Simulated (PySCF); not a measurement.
# MP2/ccECP-cc-pVDZ (core potential) run of SnSiH6O (SMILES [SiH3][O][SnH3])

Aim: the vertical ionisation energy of SnSiH6O at MP2/ccECP-cc-pVDZ (core potential), from 2 runs. 

Program for the calculation: PySCF 2.14.0.

### 1 The system as given

SnSiH6O has 9 atoms, charge 0, and is taken as a singlet. As SMILES, `[SiH3][O][SnH3]`. The shape is that of a PBE0-D4/def2-TZVP optimisation.

Bond lengths: Si1–O2 1.627 Å, O2–Sn3 1.963 Å, Si1–H4 1.492 Å, Si1–H5 1.486 Å, Si1–H6 1.492 Å, Sn3–H7 1.699 Å, Sn3–H8 1.705 Å, Sn3–H9 1.705 Å. Some angles: Si1–O2–Sn3 136.6°, O2–Si1–H4 111.4°, O2–Si1–H5 109.0°, O2–Si1–H6 111.4°, O2–Sn3–H7 103.7°, O2–Sn3–H8 106.7°, O2–Sn3–H9 106.7°, H4–Si1–H5 108.8°, H4–Si1–H6 107.4°, H5–Si1–H6 108.8°.

### 2 A single-point energy at MP2/ccECP-cc-pVDZ (core potential)

job.py

```python
from pyscf import gto, mp

molecule = gto.M(
    atom='''
Si    -0.707500     1.106300    -0.961800
O      0.549600     0.232700    -0.411000
Sn     0.837100    -1.145700     0.956400
H     -1.786000     0.228100    -1.502000
H     -0.233000     2.004100    -2.046400
H     -1.309600     1.937400     0.121200
H      2.493700    -1.499800     0.829900
H     -0.166000    -2.460900     0.544700
H      0.410100    -0.448400     2.452000
''',
    verbose=4,
    basis='ccecp-cc-pvdz',
    spin=0,
    max_memory=1860,
    ecp='ccecp',
)

mf = molecule.RHF()
mf.conv_tol = 1e-10
mf.kernel()
if not mf.converged:
    mf = mf.newton().run(mf.mo_coeff, mf.mo_occ)

pt = mp.MP2(mf).run()
e_tot = pt.e_tot
print('E(%s) = %.9f' % ('MP2', e_tot))
```

Command:

```sh
OMP_NUM_THREADS=1 python job.py
```

The program printed:

```text
PySCF version 2.14.0

[... 63 lines left out ...]
converged SCF energy = -26.3193609398939
[... 1 line left out ...]
******** <class 'pyscf.mp.mp2.RMP2'> ********
nocc = 10, nmo = 69
E(RMP2) = -26.6937440059484  E_corr = -0.374383066054516
E(SCS-RMP2) = -26.7058823648765  E_corr = -0.386521424982586
E_corr(same-spin) = -0.0723902934032689
E_corr(oppo-spin) = -0.301992772651247
E(MP2) = -26.693744006
```

It took 3.6 s on 1 thread of Intel Xeon Platinum 8488C (Sapphire Rapids), shared host; peak memory 0.15 GiB.

### 3 The doublet cation, same level

calc.py

```python
from pyscf import gto, mp

mol = gto.Mole()
mol.atom = '''
Si    -0.707500     1.106300    -0.961800
O      0.549600     0.232700    -0.411000
Sn     0.837100    -1.145700     0.956400
H     -1.786000     0.228100    -1.502000
H     -0.233000     2.004100    -2.046400
H     -1.309600     1.937400     0.121200
H      2.493700    -1.499800     0.829900
H     -0.166000    -2.460900     0.544700
H      0.410100    -0.448400     2.452000
'''
mol.charge = 1
mol.max_memory = 1860
mol.ecp = {'Si': 'ccecp', 'O': 'ccecp', 'Sn': 'ccecp', 'H': 'ccecp'}
mol.basis = 'ccecp-cc-pvdz'
mol.verbose = 4
mol.spin = 1
mol.build()

myscf = mol.UHF()
myscf.conv_tol = 1e-10
myscf.kernel()
if not myscf.converged:
    myscf = myscf.newton().run(myscf.mo_coeff, myscf.mo_occ)

pt = mp.MP2(myscf).run()
etot = pt.e_tot
print('E(%s) = %.9f' % ('MP2', etot))
```

Command:

```sh
OMP_NUM_THREADS=1 python calc.py
```

The program printed:

```text
PySCF version 2.14.0

[... 141 lines left out ...]
converged SCF energy = -25.9668103179166  <S^2> = 0.76400817  2S+1 = 2.0139595
[... 1 line left out ...]
******** <class 'pyscf.mp.ump2.UMP2'> ********
nocc = (np.int64(10), np.int64(9)), nmo = (69, 69)
E(UMP2) = -26.2911693600466  E_corr = -0.324359042129904
E(SCS-UMP2) = -26.3063891439973  E_corr = -0.339578826080686
E_corr(same-spin) = -0.0572907974713842
E_corr(oppo-spin) = -0.26706824465852
E(MP2) = -26.291169360
```

It took 4.5 s on 1 thread of Intel Xeon Platinum 8488C (Sapphire Rapids), shared host; peak memory 0.16 GiB.

### 4 Outcome

Level: MP2/ccECP-cc-pVDZ (core potential).

```
                                                                  quantity         value
                                             singlet SnSiH6O: total energy  -26.69374 Eh
                     singlet SnSiH6O: dipole moment (Hartree–Fock density)        2.42 D
                      singlet SnSiH6O: HOMO energy (Hartree–Fock orbitals)     -11.71 eV
                      singlet SnSiH6O: LUMO energy (Hartree–Fock orbitals)       2.45 eV
                    singlet SnSiH6O: HOMO–LUMO gap (Hartree–Fock orbitals)      14.16 eV
                                       singlet SnSiH6O: correlation energy    -374.4 mEh
                                              doublet cation: total energy  -26.29117 Eh
doublet cation: HOMO energy (Hartree–Fock orbitals) (highest over α and β)     -17.41 eV
 doublet cation: LUMO energy (Hartree–Fock orbitals) (lowest over α and β)      -7.12 eV
                                        doublet cation: correlation energy    -324.4 mEh
                         doublet cation: ⟨S²⟩ of the reference determinant         0.764
                        vertical ionisation energy (to the doublet cation)     10.955 eV
```

What this shows: Removing an electron at fixed nuclei costs 10.95 eV (1057 kJ/mol). Mulliken charges (singlet SnSiH6O) of the mean-field density run from -0.80 on O2 to +0.99 on Sn3. Mulliken charges (doublet cation) of the mean-field density run from -0.32 on O2 to +0.94 on Sn3; they depend strongly on the basis.
